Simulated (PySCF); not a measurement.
# HSe (SMILES [SeH]) at UHF/STO-3G

Aim: the energy change on altering one bond length of HSe at UHF/STO-3G, from 2 runs. 

Program for the calculation: PySCF 2.14.0.

11 further runs of the same task are left out: 1 that didn't finish, 10 set aside as unsound or not needed. Runs told in other sessions of the task aren't counted.

## (1) The structure to begin with

HSe has 2 atoms, charge 0, and is taken as a doublet. SMILES: `[SeH]`. The shape is that of a PBE0-D4/def2-TZVP optimisation.

Bond lengths: Se1–H2 1.471 Å.

## (2) The energy at UHF/STO-3G

calc.py

```python
from pyscf import gto

molecule = gto.M(
    atom='''
Se    -0.624700     0.225700    -0.315900
H      0.624700    -0.225700     0.315900
''',
    max_memory=1860,
    charge=0,
    basis='sto-3g',
    spin=1,
    verbose=4,
)

hf = molecule.UHF()
hf.conv_tol = 1e-10
hf.kernel()
if not hf.converged:
    hf = hf.newton().run(hf.mo_coeff, hf.mo_occ)

e_tot = hf.e_tot
print('E = %.10f Eh' % e_tot)
```

Run with:

```
$ OMP_NUM_THREADS=1 python calc.py
```

Standard output:

```text
PySCF version 2.14.0

[INPUT] num. atoms = 2
[INPUT] num. electrons = 35
[INPUT] charge = 0
[INPUT] spin (= nelec alpha-beta = 2S) = 1
[INPUT] symmetry False subgroup None
[INPUT] Mole.unit = angstrom
[INPUT] Symbol           X                Y                Z      unit          X                Y                Z       unit  Magmom
[INPUT]  1 Se    -0.624700000000   0.225700000000  -0.315900000000 AA   -1.180511910016   0.426511186314  -0.596964482750 Bohr   0.0
[INPUT]  2 H      0.624700000000  -0.225700000000   0.315900000000 AA    1.180511910016  -0.426511186314   0.596964482750 Bohr   0.0

nuclear repulsion = 12.2308908036125
number of shells = 9
number of NR pGTOs = 57
number of NR cGTOs = 19
basis = sto-3g
ecp = {}

******** <class 'pyscf.scf.uhf.UHF'> ********
method = UHF
initial guess = minao
damping factor = 0
level_shift factor = 0
DIIS = <class 'pyscf.scf.diis.CDIIS'>
diis_start_cycle = 1
diis_space = 8
diis_damp = 0
SCF conv_tol = 1e-10
SCF conv_tol_grad = None
SCF max_cycles = 50
direct_scf = True
direct_scf_tol = 1e-13
number electrons alpha = 18  beta = 17
Set gradient conv threshold to 1e-05
init E= -2370.42015473257
[... the frontier-level lines of each cycle are left out ...]


cycle= 1 E= -2374.06589176478  delta_E= -3.65  |g|= 0.186  |ddm|= 1.29
cycle= 2 E= -2374.09887599262  delta_E= -0.033  |g|= 0.0164  |ddm|= 0.375
cycle= 3 E= -2374.09918836627  delta_E= -0.000312  |g|= 0.00523  |ddm|= 0.0303
cycle= 4 E= -2374.09924559055  delta_E= -5.72e-05  |g|= 0.00261  |ddm|= 0.0144
cycle= 5 E= -2374.09926934243  delta_E= -2.38e-05  |g|= 0.000793  |ddm|= 0.0144
cycle= 6 E= -2374.09927175545  delta_E= -2.41e-06  |g|= 0.000101  |ddm|= 0.00609
cycle= 7 E= -2374.09927178179  delta_E= -2.63e-08  |g|= 2.13e-06  |ddm|= 0.000673
cycle= 8 E= -2374.0992717818  delta_E= -8.64e-12  |g|= 1.13e-07  |ddm|= 6.76e-06
Extra cycle  E= -2374.0992717818  delta_E= 1.82e-12  |g|= 2.49e-08  |ddm|= 1.21e-07
converged SCF energy = -2374.0992717818  <S^2> = 0.7531646  2S+1 = 2.0031621
E = -2374.0992717818 Eh
```

It took 0.89 s on 1 thread of Arm Neoverse V1, shared host; peak memory 0.12 GiB.

## (3) The distorted shape at the same level

input.xyz

```xyz
2
HSe
Se    -0.812122     0.293414    -0.410676
H      0.624700    -0.225700     0.315900
```

input.py

```python
from pyscf import gto, scf

mol = gto.M(
    atom='input.xyz',
    max_memory=1860,
    spin=1,
    basis='sto-3g',
    verbose=4,
)

hf = scf.UHF(mol)
hf.conv_tol = 1e-10
hf.kernel()
if not hf.converged:
    hf = hf.newton().run(hf.mo_coeff, hf.mo_occ)

e_final = hf.e_tot
print('Final energy', e_final)
```

Run with:

```
$ OMP_NUM_THREADS=1 python input.py
```

Standard output:

```text
PySCF version 2.14.0

[INPUT] num. atoms = 2
[INPUT] num. electrons = 35
[INPUT] charge = 0
[INPUT] spin (= nelec alpha-beta = 2S) = 1
[INPUT] symmetry False subgroup None
[INPUT] Mole.unit = angstrom
[INPUT] Symbol           X                Y                Z      unit          X                Y                Z       unit  Magmom
[INPUT]  1 Se    -0.812122000000   0.293414000000  -0.410676000000 AA   -1.534688159734   0.554472101113  -0.776065165932 Bohr   0.0
[INPUT]  2 H      0.624700000000  -0.225700000000   0.315900000000 AA    1.180511910016  -0.426511186314   0.596964482750 Bohr   0.0

nuclear repulsion = 10.635469226268
number of shells = 9
number of NR pGTOs = 57
number of NR cGTOs = 19
basis = sto-3g
ecp = {}

******** <class 'pyscf.scf.uhf.UHF'> ********
method = UHF
initial guess = minao
damping factor = 0
level_shift factor = 0
DIIS = <class 'pyscf.scf.diis.CDIIS'>
diis_start_cycle = 1
diis_space = 8
diis_damp = 0
SCF conv_tol = 1e-10
SCF conv_tol_grad = None
SCF max_cycles = 50
direct_scf = True
direct_scf_tol = 1e-13
number electrons alpha = 18  beta = 17
Set gradient conv threshold to 1e-05
init E= -2370.27913014621
[... the frontier-level lines of each cycle are left out ...]


cycle= 1 E= -2374.0256443787  delta_E= -3.75  |g|=  0.2  |ddm|= 1.27
cycle= 2 E= -2374.0743275561  delta_E= -0.0487  |g|= 0.0148  |ddm|= 0.464
cycle= 3 E= -2374.07467259629  delta_E= -0.000345  |g|= 0.00778  |ddm|= 0.0293
cycle= 4 E= -2374.07485421196  delta_E= -0.000182  |g|= 0.00566  |ddm|= 0.0242
cycle= 5 E= -2374.07511413447  delta_E= -0.00026  |g|= 0.00256  |ddm|= 0.0575
cycle= 6 E= -2374.07517742289  delta_E= -6.33e-05  |g|= 0.000411  |ddm|= 0.041
cycle= 7 E= -2374.07517847489  delta_E= -1.05e-06  |g|= 1.13e-05  |ddm|= 0.00569
cycle= 8 E= -2374.07517847556  delta_E= -6.68e-10  |g|= 1.05e-06  |ddm|= 0.000154
cycle= 9 E= -2374.07517847556  delta_E= -3.64e-12  |g|= 1.71e-07  |ddm|= 1.48e-05
Extra cycle  E= -2374.07517847556  delta_E= 4.55e-13  |g|= 1.19e-07  |ddm|= 3.87e-07
converged SCF energy = -2374.07517847556  <S^2> = 0.76776695  2S+1 = 2.0176887
Final energy -2374.0751784755585
```

Wall time 0.73 s (1 thread of Arm Neoverse V1, shared host); peak memory 0.098 GiB.

## (4) Outcome

Level: UHF/STO-3G.

| quantity | value |
| --- | --- |
| first shape: total energy | -2374.09927 Eh |
| first shape: dipole moment | 1.09 D |
| first shape: HOMO energy (highest over α and β) | -6.86 eV |
| first shape: LUMO energy (lowest over α and β) | 3.74 eV |
| first shape: ⟨S²⟩ | 0.753 |
| distorted shape: total energy | -2374.07518 Eh |
| distorted shape: dipole moment | 0.99 D |
| distorted shape: HOMO energy (highest over α and β) | -6.71 eV |
| distorted shape: LUMO energy (lowest over α and β) | 3.89 eV |
| distorted shape: ⟨S²⟩ | 0.768 |
| energy change with the Se1–H2 bond stretched from 1.471 to 1.692 Å | 0.656 eV |

**Reading.** With the Se1–H2 bond stretched from 1.471 to 1.692 Å the energy rises by 0.66 eV (15.1 kcal/mol). The first shape isn't relaxed at this level, so the change isn't measured from a minimum. The minimal basis adds a large error of its own.
